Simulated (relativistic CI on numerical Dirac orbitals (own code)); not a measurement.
# Ag¹³⁺: one ion under different settings

How much do the settings matter for Ag¹³⁺? One ion, several inputs.

The numbers are computed with relativistic CI on numerical Dirac orbitals (own code) version 3 (Dirac-Coulomb-Breit CI, KLI orbitals optimised for each configuration, model QED (radiative potential, 1s self-energy scaled to tabulated hydrogen-like ionisation energies), numerical settings as typed), except any that are marked as measured or tabulated.

## 1. Starting point

| Property | Result |
| --- | --- |
| ion | Ag¹³⁺ (Ag XIV) |
| nuclear charge | 47 |
| electrons | 34 |
| isotope | A = 107 |

## 2. Usual settings

Settings, as recorded:

```ini
atom Ag  Z=47  charge=13  electrons=34
nucleus A=107  rms_radius_fm=4.5454
hamiltonian dirac-coulomb  breit=on  qed=on  c_scale=1
orbitals kli  potential=per-configuration
slater_scale 1
correlation none
mixing on
grid step=0.0125 r_max=10.6
scf mixing=0.4 start=green max_iterations=150 tolerance=2e-08 node_fill=0.05
configurations
  [Ar] 3d10 4s2 4p4
  [Ar] 3d10 4s 4p5
  [Ar] 3d10 4p6
  [Ar] 3d10 4s2 4p3 4d
  [Ar] 3d10 4s2 4p2 4d2
end
```

Launch:

```console
$ python run_levels.py task.json out
```

task.json lists these runs, among others, and the program works through them in turn.

The program writes no log. Results of the run, from its result record (rounded, main fields):

```text
{
  "status": "converged",
  "levels [i, E_cm, J2, conf, term, w_term, w_jj]": [
    [0, 0, 4, "4s2 4p4", "3P", 0.828, 0.9503],
    [1, 22532.112, 0, "4s2 4p4", "3P", 0.5787, 0.9171],
    [2, 47448.661, 2, "4s2 4p4", "3P", 0.9887, 0.9887],
    [3, 69271.353, 4, "4s2 4p4", "1D", 0.8276, 0.9498],
    [4, 126211.63, 0, "4s2 4p4", "1S", 0.5664, 0.9162],
    [5, 348031.34, 4, "4s 4p5", "3P*", 0.8574, 0.8574],
    [6, 373789.09, 2, "4s 4p5", "3P*", 0.7513, 0.5366],
    [7, 399679.06, 0, "4s 4p5", "3P*", 0.8386, 0.8386],
    [8, 450785.9, 2, "4s 4p5", "1P*", 0.5737, 0.4796],
    [9, 478984.07, 4, "4s2 4p3 4d", "5D*", 0.6297, 0.7059],
    [10, 479516.74, 0, "4s2 4p3 4d", "5D*", 0.825, 0.6172],
    [11, 479790.21, 6, "4s2 4p3 4d", "5D*", 0.681, 0.4423],
    [12, 482100.97, 2, "4s2 4p3 4d", "5D*", 0.8768, 0.4415],
    [13, 486204.9, 8, "4s2 4p3 4d", "5D*", 0.7942, 0.6371],
    "... 16 more rows left out ..."
  ],
  "total_energy [Ha]": -5251.7625829,
  "n_levels_all": 159,
  "overlap": 4.33118e-12,
  "scf_iterations": [10, 10, 10, 11, 11],
  "orbital_energies [Ha]": {"1s": -940.926, "2s": -148.305, "2p1/2": -138.606, "2p3/2": -132.175, "3s": -36.2988, "3p1/2": -32.448, "3p3/2": -31.294, "3d3/2": -24.5194, "3d5/2": -24.2852, "4s": -13.3848, "4p1/2": -12.0414, "4p3/2": -11.7861},
  "configurations [conf, odd, states, E_av_Ha, breit_Ha, qed_Ha]": [
    ["4s2 4p4", 0, 15, -5257.445973, 3.558, 2.386],
    ["4s 4p5", 1, 12, -5255.730821, 3.559, 2.381],
    ["4p6", 0, 1, -5253.817064, 3.56, 2.376],
    ["4s2 4p3 4d", 1, 200, -5255.046945, 3.552, 2.386],
    ["4s2 4p2 4d2", 0, 675, -5252.589963, 3.546, 2.386]
  ],
  "scf_steps of the first configuration [iteration, E_Ha, residual, outer_eigenvalue_Ha]": [
    [1, -5186.024956, 4.43, -19.36],
    [2, -5240.720756, 2.19, -15.17],
    [3, -5257.230054, 0.172, -11.9],
    [4, -5257.387923, 0.135, -12],
    [5, -5257.44591, 0.00113, -11.79],
    [6, -5257.445973, 0.0011, -11.79],
    [7, -5257.445973, 1.63e-05, -11.79],
    [8, -5257.445973, 1.76e-06, -11.79],
    [9, -5257.445973, 1.22e-06, -11.79],
    [10, -5257.445973, 5.23e-09, -11.79]
  ]
}
```

Wall time 0.34 s (1 thread, shared host).

## 3. Breit term off

The settings differ from step 2 so:

```diff
@@ -2,3 +2,3 @@
 nucleus A=107  rms_radius_fm=4.5454
-hamiltonian dirac-coulomb  breit=on  qed=on  c_scale=1
+hamiltonian dirac-coulomb  breit=off  qed=on  c_scale=1
 orbitals kli  potential=per-configuration
```

Main fields:

```text
{
  "status": "converged",
  "levels [i, E_cm, J2, conf, term, w_term]": [
    [0, 0, 4, "4s2 4p4", "3P", 0.8263],
    [1, 22576.785, 0, "4s2 4p4", "3P", 0.5749],
    [2, 48225.478, 2, "4s2 4p4", "3P", 0.9888],
    [3, 70048.461, 4, "4s2 4p4", "1D", 0.8259],
    [4, 127709.2, 0, "4s2 4p4", "1S", 0.5627],
    [5, 348214.14, 4, "4s 4p5", "3P*", 0.8586],
    [6, 374234.04, 2, "4s 4p5", "3P*", 0.75],
    [7, 400620.86, 0, "4s 4p5", "3P*", 0.8397],
    "... 22 more rows left out ..."
  ],
  "total_energy [Ha]": -5255.3225892,
  "n_levels_all": 159,
  "overlap": 4.33118e-12,
  "scf_iterations": [10, 10, 10, 11, 11],
  "orbital_energies [Ha]": {"1s": -940.926, "2s": -148.305, "2p1/2": -138.606, "2p3/2": -132.175, "3s": -36.2988, "3p1/2": -32.448, "3p3/2": -31.294, "3d3/2": -24.5194, "3d5/2": -24.2852, "4s": -13.3848, "4p1/2": -12.0414, "4p3/2": -11.7861},
  "configurations [conf, odd, states, E_av_Ha, breit_Ha, qed_Ha]": [
    ["4s2 4p4", 0, 15, -5257.445973, 0, 2.386],
    ["4s 4p5", 1, 12, -5255.730821, 0, 2.381],
    ["4p6", 0, 1, -5253.817064, 0, 2.376],
    ["4s2 4p3 4d", 1, 200, -5255.046945, 0, 2.386],
    ["4s2 4p2 4d2", 0, 675, -5252.589963, 0, 2.386]
  ],
  "scf_steps of the first configuration [iteration, E_Ha, residual, outer_eigenvalue_Ha]": [
    [1, -5186.024956, 4.43, -19.36],
    [2, -5240.720756, 2.19, -15.17],
    [3, -5257.230054, 0.172, -11.9],
    [4, -5257.387923, 0.135, -12],
    [5, -5257.44591, 0.00113, -11.79],
    [6, -5257.445973, 0.0011, -11.79],
    [7, -5257.445973, 1.63e-05, -11.79],
    [8, -5257.445973, 1.76e-06, -11.79],
    [9, -5257.445973, 1.22e-06, -11.79],
    [10, -5257.445973, 5.23e-09, -11.79]
  ]
}
```

Run time: 0.31 s. Hardware: 1 thread, shared host.

## 4. Node fill 0

Settings, as recorded:

```ini
atom Ag  Z=47  charge=13  electrons=34
nucleus A=107  rms_radius_fm=4.5454
hamiltonian dirac-coulomb  breit=on  qed=on  c_scale=1
orbitals kli  potential=per-configuration
slater_scale 1
correlation none
mixing on
grid step=0.0125 r_max=10.6
scf mixing=0.4 start=green max_iterations=150 tolerance=2e-08 node_fill=0
configurations
  [Ar] 3d10 4s2 4p4
  [Ar] 3d10 4s 4p5
  [Ar] 3d10 4p6
  [Ar] 3d10 4s2 4p3 4d
  [Ar] 3d10 4s2 4p2 4d2
end
```

Main fields:

```text
{
  "status": "converged",
  "levels [i, E_cm, J2, conf, term, w_term]": [
    [0, 0, 4, "4s2 4p4", "3P", 0.8282],
    [1, 22534.182, 0, "4s2 4p4", "3P", 0.5791],
    [2, 47385.042, 2, "4s2 4p4", "3P", 0.9887],
    [3, 69230.335, 4, "4s2 4p4", "1D", 0.8279],
    [4, 126110.18, 0, "4s2 4p4", "1S", 0.5667],
    [5, 347944.21, 4, "4s 4p5", "3P*", 0.8572],
    [6, 373686.82, 2, "4s 4p5", "3P*", 0.7515],
    [7, 399531.25, 0, "4s 4p5", "3P*", 0.8385],
    "... 22 more rows left out ..."
  ],
  "total_energy [Ha]": -5251.7587049,
  "n_levels_all": 159,
  "overlap": 4.46747e-12,
  "scf_iterations": [10, 10, 10, 11, 11],
  "orbital_energies [Ha]": {"1s": -941.284, "2s": -148.457, "2p1/2": -138.777, "2p3/2": -132.34, "3s": -36.3584, "3p1/2": -32.5109, "3p3/2": -31.355, "3d3/2": -24.5839, "3d5/2": -24.3489, "4s": -13.402, "4p1/2": -12.0584, "4p3/2": -11.8021},
  "configurations [conf, odd, states, E_av_Ha, breit_Ha, qed_Ha]": [
    ["4s2 4p4", 0, 15, -5257.445029, 3.56, 2.387],
    ["4s 4p5", 1, 12, -5255.729933, 3.562, 2.381],
    ["4p6", 0, 1, -5253.816193, 3.563, 2.376],
    ["4s2 4p3 4d", 1, 200, -5255.046093, 3.555, 2.386],
    ["4s2 4p2 4d2", 0, 675, -5252.589182, 3.549, 2.386]
  ],
  "scf_steps of the first configuration [iteration, E_Ha, residual, outer_eigenvalue_Ha]": [
    [1, -5186.024956, 4.41, -19.36],
    [2, -5240.586491, 2.18, -15.18],
    [3, -5257.257072, 0.171, -11.92],
    [4, -5257.373074, 0.134, -12.01],
    [5, -5257.444887, 0.00103, -11.8],
    [6, -5257.445161, 0.00109, -11.8],
    [7, -5257.445027, 2.87e-05, -11.8],
    [8, -5257.445029, 1.15e-06, -11.8],
    [9, -5257.44503, 1.94e-06, -11.8],
    [10, -5257.445029, 6.15e-09, -11.8]
  ]
}
```

Run time: 0.34 s. Hardware: 1 thread, shared host.

## 5. Start potential thomas-fermi, speed-of-light factor 10, iteration limit 30

Settings, as recorded:

```ini
atom Ag  Z=47  charge=13  electrons=34
nucleus A=107  rms_radius_fm=4.5454
hamiltonian dirac-coulomb  breit=on  qed=on  c_scale=10
orbitals kli  potential=per-configuration
slater_scale 1
correlation none
mixing on
grid step=0.0125 r_max=10.6
scf mixing=0.4 start=thomas-fermi max_iterations=30 tolerance=2e-08 node_fill=0.05
configurations
  [Ar] 3d10 4s2 4p4
  [Ar] 3d10 4s 4p5
  [Ar] 3d10 4p6
  [Ar] 3d10 4s2 4p3 4d
  [Ar] 3d10 4s2 4p2 4d2
end
```

Main fields:

```text
{
  "status": "converged",
  "levels [i, E_cm, J2, conf, term, w_term]": [
    [0, 0, 4, "4s2 4p4", "3P", 0.9878],
    [1, 346.7008, 2, "4s2 4p4", "3P", 0.9879],
    [2, 514.20364, 0, "4s2 4p4", "3P", 0.9878],
    [3, 28613.323, 4, "4s2 4p4", "1D", 0.9878],
    [4, 51871.348, 0, "4s2 4p4", "1S", 0.9643],
    [5, 289075.66, 4, "4s 4p5", "3P*", 0.8765],
    [6, 289406.98, 2, "4s 4p5", "3P*", 0.8764],
    [7, 289574, 0, "4s 4p5", "3P*", 0.8764],
    "... 22 more rows left out ..."
  ],
  "total_energy [Ha]": -5139.9778566,
  "n_levels_all": 159,
  "overlap": 4.77966e-12,
  "scf_iterations": [11, 11, 11, 11, 11],
  "orbital_energies [Ha]": {"1s": -912.499, "2s": -141.437, "2p1/2": -132.404, "2p3/2": -132.344, "3s": -34.9121, "3p1/2": -31.2777, "3p3/2": -31.267, "3d3/2": -24.5858, "3d5/2": -24.5834, "4s": -13.0527, "4p1/2": -11.7746, "4p3/2": -11.7722},
  "configurations [conf, odd, states, E_av_Ha, breit_Ha, qed_Ha]": [
    ["4s2 4p4", 0, 15, -5141.423509, 0.03447, 1.541],
    ["4s 4p5", 1, 12, -5139.944481, 0.03448, 1.538],
    ["4p6", 0, 1, -5138.270843, 0.03449, 1.535],
    ["4s2 4p3 4d", 1, 200, -5139.159205, 0.03441, 1.541],
    ["4s2 4p2 4d2", 0, 675, -5136.838137, 0.03436, 1.541]
  ],
  "scf_steps of the first configuration [iteration, E_Ha, residual, outer_eigenvalue_Ha]": [
    [1, -5106.194902, 2.73, -9.699],
    [2, -5138.634139, 1, -10.96],
    [3, -5141.357728, 0.148, -11.64],
    [4, -5141.399866, 0.0872, -11.86],
    [5, -5141.421923, 0.0205, -11.79],
    [6, -5141.423459, 0.00292, -11.77],
    [7, -5141.423509, 4.71e-05, -11.77],
    [8, -5141.423509, 5.21e-06, -11.77],
    [9, -5141.423509, 1.48e-07, -11.77],
    [10, -5141.423509, 3.68e-08, -11.77],
    [11, -5141.423509, 4.93e-09, -11.77]
  ]
}
```

Wall time 0.35 s (1 thread, shared host).

A changed speed of light describes a fictitious ion. The QED potentials keep the true α.

## 6. Potential mixing 0.9, grid step 0.008, end of the grid 15.9

Settings, as recorded:

```ini
atom Ag  Z=47  charge=13  electrons=34
nucleus A=107  rms_radius_fm=4.5454
hamiltonian dirac-coulomb  breit=on  qed=on  c_scale=1
orbitals kli  potential=per-configuration
slater_scale 1
correlation none
mixing on
grid step=0.008 r_max=15.9
scf mixing=0.9 start=green max_iterations=150 tolerance=2e-08 node_fill=0.05
configurations
  [Ar] 3d10 4s2 4p4
  [Ar] 3d10 4s 4p5
  [Ar] 3d10 4p6
  [Ar] 3d10 4s2 4p3 4d
  [Ar] 3d10 4s2 4p2 4d2
end
```

Main fields:

```text
{
  "status": "converged",
  "levels [i, E_cm, J2, conf, term, w_term]": [
    [0, 0, 4, "4s2 4p4", "3P", 0.828],
    [1, 22532.113, 0, "4s2 4p4", "3P", 0.5787],
    [2, 47448.662, 2, "4s2 4p4", "3P", 0.9887],
    [3, 69271.354, 4, "4s2 4p4", "1D", 0.8276],
    [4, 126211.63, 0, "4s2 4p4", "1S", 0.5664],
    [5, 348031.34, 4, "4s 4p5", "3P*", 0.8574],
    [6, 373789.1, 2, "4s 4p5", "3P*", 0.7513],
    [7, 399679.07, 0, "4s 4p5", "3P*", 0.8386],
    "... 22 more rows left out ..."
  ],
  "total_energy [Ha]": -5251.7626578,
  "n_levels_all": 159,
  "overlap": 3.73403e-13,
  "scf_iterations": [9, 9, 9, 9, 9],
  "orbital_energies [Ha]": {"1s": -940.926, "2s": -148.305, "2p1/2": -138.606, "2p3/2": -132.175, "3s": -36.2988, "3p1/2": -32.448, "3p3/2": -31.294, "3d3/2": -24.5194, "3d5/2": -24.2852, "4s": -13.3848, "4p1/2": -12.0414, "4p3/2": -11.7861},
  "configurations [conf, odd, states, E_av_Ha, breit_Ha, qed_Ha]": [
    ["4s2 4p4", 0, 15, -5257.446048, 3.558, 2.386],
    ["4s 4p5", 1, 12, -5255.730896, 3.559, 2.381],
    ["4p6", 0, 1, -5253.817139, 3.56, 2.376],
    ["4s2 4p3 4d", 1, 200, -5255.04702, 3.552, 2.386],
    ["4s2 4p2 4d2", 0, 675, -5252.590037, 3.546, 2.386]
  ],
  "scf_steps of the first configuration [iteration, E_Ha, residual, outer_eigenvalue_Ha]": [
    [1, -5186.025029, 4.43, -19.36],
    [2, -5251.121717, 1.21, -11.19],
    [3, -5257.37579, 0.146, -11.95],
    [4, -5257.445999, 0.00813, -11.77],
    [5, -5257.446042, 0.000108, -11.79],
    [6, -5257.446048, 1.27e-05, -11.79],
    [7, -5257.446048, 2.97e-07, -11.79],
    [8, -5257.446048, 4.22e-08, -11.79],
    [9, -5257.446048, 7.07e-10, -11.79]
  ]
}
```

It took 0.47 s on 1 thread, shared host.

## 7. Comparison

| setting | total energy less usual (Ha) | largest shift of a level among the lowest eight of both runs, same label and place (cm⁻¹) | SCF iterations | time | lowest level | kind of change |
| --- | --- | --- | --- | --- | --- | --- |
| usual | 0 | 0 | 52 | 0.34 s | 4p4 3P2 | - |
| Breit term off | -3.56 | 1500 | 52 | 0.31 s | 4p4 3P2 | model term |
| node fill 0 | 0.00388 | 148 | 52 | 0.34 s | 4p4 3P2 | numerical |
| start potential thomas-fermi, speed-of-light factor 10, iteration limit 30 | 112 | 110000 | 55 | 0.35 s | 4p4 3P2 | unphysical constant |
| potential mixing 0.9, grid step 0.008, end of the grid 15.9 | -7.48e-05 | 0.00710 | 45 | 0.47 s | 4p4 3P2 | numerical |

## 8. Summary of results

| quantity | value |
| --- | --- |
| lowest level, usual settings | 4p4 3P2 |
| total energy | -5251.7626 Ha |
| first excitation | 22532 cm⁻¹ |

In words: Among the runs whose levels can be followed, they move most under «start potential thomas-fermi, speed-of-light factor 10, iteration limit 30» (unphysical constant), by up to 110000 cm⁻¹. Only the listed configurations are in the model.
